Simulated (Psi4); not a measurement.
# SnNH5 (Sn(NH2)H3): PBE0/def2-TZVP (core potential, sweep point 3)

Aim: the vertical electron affinity of SnNH5 (Sn(NH2)H3) at PBE0/def2-TZVP (core potential, sweep point 3), from 2 runs. 

The calculation is run with Psi4 1.11.

**1. Starting point**

SnNH5 has 7 atoms, charge 0, and is taken as a singlet. As SMILES, `[H][Sn]([H])([H])[NH2]`. Geometry: a GFN2-xTB relaxation, a rough one for these elements and not checked as a minimum.

Bond lengths: Sn1–N2 1.998 Å, N2–H3 1.010 Å, N2–H4 1.010 Å, Sn1–H5 1.650 Å, Sn1–H6 1.649 Å, Sn1–H7 1.675 Å. Angles: Sn1–N2–H3 116.0°, Sn1–N2–H4 116.2°, N2–Sn1–H5 104.9°, N2–Sn1–H6 105.0°, N2–Sn1–H7 115.7°, H3–N2–H4 107.0°, H5–Sn1–H6 111.7°, H5–Sn1–H7 109.7°, H6–Sn1–H7 109.7°.

**2. The energy at PBE0/def2-TZVP (core potential, sweep point 3)**

h5nsn.py reads:

```python
import psi4

psi4.set_memory('1600 MB')
psi4.set_num_threads(1)
psi4.set_output_file('h5nsn.out', False)

mol = psi4.geometry("""
0 1
Sn    -0.002930     0.001590    -0.763630
N      0.111900     0.224860     1.218650
H      0.691400    -0.443590     1.706560
H     -0.767260     0.270880     1.712930
H      1.563610    -0.007840    -1.282300
H     -0.813190     1.336030    -1.296130
H     -0.783530    -1.381930    -1.296080
units angstrom
symmetry c1
""")

psi4.set_options(dict(basis='def2-TZVP', puream=True, scf_type='pk', dft_radial_points=99, dft_spherical_points=590))

energy_value, wavefunction = psi4.energy("pbe0", molecule=mol, return_wfn=True)
print(f'pbe0 energy: {energy_value:.10f} Eh')
```

Run with:

```sh
$ python h5nsn.py
```

h5nsn.out:

```text
[...]
    !!!  WARNING: ECP capability is in beta. Please check occupations closely.  !!!
[...]
  Running in c1 symmetry.
[...]
  Nuclear repulsion =   83.690365640723101
[...]
  Multiplicity = 1
[...]
  Nalpha       = 17
  Nbeta        = 17
[...]
    Number of basis functions: 111
[...]
 WARNING: Atomic UHF is not converging! Try casting from a smaller basis or call Rob at CCMST.
   -------------------------
[...]
   @RKS iter   1:  -271.58630123427167   -1.01381e+00   8.76179e-03 DIIS/ADIIS
[...]
   @RKS iter   8:  -271.99190815242622   -7.95658e-08   6.21543e-07 DIIS
[...]
    Orbital Energies [Eh]
    ---------------------
    Doubly Occupied:
       1A    -14.355286     2A     -5.135325     3A     -3.468133
       4A     -3.467924     5A     -3.467034     6A     -1.041480
       7A     -1.036902     8A     -1.035575     9A     -1.030610
      10A     -1.030312    11A     -0.843923    12A     -0.534950
      13A     -0.480986    14A     -0.376222    15A     -0.337359
      16A     -0.336228    17A     -0.261676
[...]
  @RKS Final Energy:  -271.99190815242622
   => Energetics <=
    Nuclear Repulsion Energy =             83.6903656407231011
    One-Electron Energy =                -620.5343584984902918
    Two-Electron Energy =                 285.2773468260382970
    DFT Exchange-Correlation Energy =     -20.4252621206973757
    Empirical Dispersion Energy =           0.0000000000000000
    VV10 Nonlocal Energy =                  0.0000000000000000
    Total Energy =                       -271.9919081524262197
[...]
 Multipole Moments:
 ------------------------------------------------------------------------------------
     Multipole            Electronic (a.u.)      Nuclear  (a.u.)        Total (a.u.)
 ------------------------------------------------------------------------------------
 L = 1.  Multiply by 2.5417464519 to convert [e a0] to [Debye]
 Dipole X            :         -0.8218243            0.6411395           -0.1806848
 Dipole Y            :         -1.5436428            1.1739807           -0.3696621
 Dipole Z            :        -18.0606925           18.1739461            0.1132536
 Magnitude           :                                                    0.4267592
[...]
```

On the terminal:

```text
pbe0 energy: -271.9919081524 Eh
```

Run time: 15 s. Hardware: 1 thread of Intel Xeon 6975P-C (Granite Rapids), shared host; peak memory 0.63 GiB.

**3. The doublet anion at the same level**

h5nsn.py reads:

```python
import psi4

psi4.set_memory('1600 MB')
psi4.set_num_threads(1)
psi4.core.set_output_file('h5nsn.out', False)

geom = psi4.geometry("""
-1 2
Sn    -0.002930     0.001590    -0.763630
N      0.111900     0.224860     1.218650
H      0.691400    -0.443590     1.706560
H     -0.767260     0.270880     1.712930
H      1.563610    -0.007840    -1.282300
H     -0.813190     1.336030    -1.296130
H     -0.783530    -1.381930    -1.296080
units angstrom
symmetry c1
""")

options = {'basis': 'def2-TZVP', 'reference': 'uks', 'puream': True, 'scf_type': 'pk', 'dft_radial_points': 99, 'dft_spherical_points': 590, 'maxiter': 150}
psi4.set_options(options)

E = psi4.energy("pbe0")
print('E =', round(E, 9))
```

Run with:

```sh
$ python h5nsn.py
```

h5nsn.out:

```text
[...]
    !!!  WARNING: ECP capability is in beta. Please check occupations closely.  !!!
[...]
  Running in c1 symmetry.
[...]
  Nuclear repulsion =   83.690365640723101
[...]
  Multiplicity = 2
[...]
  Nalpha       = 18
  Nbeta        = 17
[...]
    Number of basis functions: 111
[...]
 WARNING: Atomic UHF is not converging! Try casting from a smaller basis or call Rob at CCMST.
   -------------------------
[...]
   @UKS iter   1:  -271.25113993607283   -6.78649e-01   1.05240e-02 ADIIS/DIIS
[...]
   @UKS iter  11:  -271.94489315051533   -6.20150e-08   4.53044e-07 DIIS
[...]
   @S^2 Observed:                7.517058927E-01
[...]
    Orbital Energies [Eh]
    ---------------------
    Alpha Occupied:
       1A    -14.160167     2A     -4.944729     3A     -3.277892
       4A     -3.277555     5A     -3.276156     6A     -0.850773
       7A     -0.846924     8A     -0.846026     9A     -0.840046
      10A     -0.840004    11A     -0.658234    12A     -0.351205
      13A     -0.295042    14A     -0.192838    15A     -0.158801
      16A     -0.157939    17A     -0.079692    18A      0.098038
    Alpha Virtual:
      19A      0.185582    20A      0.198557    21A      0.211068
      22A      0.214506    23A      0.252784    24A      0.259878
      25A      0.277413    26A      0.308095    27A      0.354837
[...]
  @UKS Final Energy:  -271.94489315051533
   => Energetics <=
    Nuclear Repulsion Energy =             83.6903656407231011
    One-Electron Energy =                -626.8763529784231423
    Two-Electron Energy =                 291.7854957645365630
    DFT Exchange-Correlation Energy =     -20.5444015773518807
    Empirical Dispersion Energy =           0.0000000000000000
    VV10 Nonlocal Energy =                  0.0000000000000000
    Total Energy =                       -271.9448931505153269
[...]
 Multipole Moments:
 ------------------------------------------------------------------------------------
     Multipole            Electronic (a.u.)      Nuclear  (a.u.)        Total (a.u.)
 ------------------------------------------------------------------------------------
 L = 1.  Multiply by 2.5417464519 to convert [e a0] to [Debye]
 Dipole X            :         -0.6896862            0.6411395           -0.0485467
 Dipole Y            :         -1.2966579            1.1739807           -0.1226772
 Dipole Z            :        -18.0807535           18.1739461            0.0931926
 Magnitude           :                                                    0.1615281
[...]
```

Standard output:

```text
E = -271.944893151
```

It took 25 s on 1 thread of Intel Xeon 6975P-C (Granite Rapids), shared host; peak memory 0.62 GiB.

**4. Outcome**

At PBE0/def2-TZVP (core potential, sweep point 3):

```
                                         quantity          value
                      singlet SnNH5: total energy  -271.99191 Eh
                     singlet SnNH5: dipole moment         1.08 D
                       singlet SnNH5: HOMO energy       -7.12 eV
                       singlet SnNH5: LUMO energy       -0.10 eV
                     singlet SnNH5: HOMO–LUMO gap        7.02 eV
                      doublet anion: total energy  -271.94489 Eh
doublet anion: HOMO energy (highest over α and β)        2.67 eV
 doublet anion: LUMO energy (lowest over α and β)        4.35 eV
                              doublet anion: ⟨S²⟩          0.752
vertical electron affinity (to the doublet anion)      -1.279 eV
```

What this shows: The anion lies 1.28 eV (123 kJ/mol) above the neutral: the electron isn't bound at this level, and such a value depends on the basis. Without diffuse functions anions come out too high. The HOMO (doublet anion) lies at positive energy, 2.67 eV; only total energies tell whether the electron is bound.
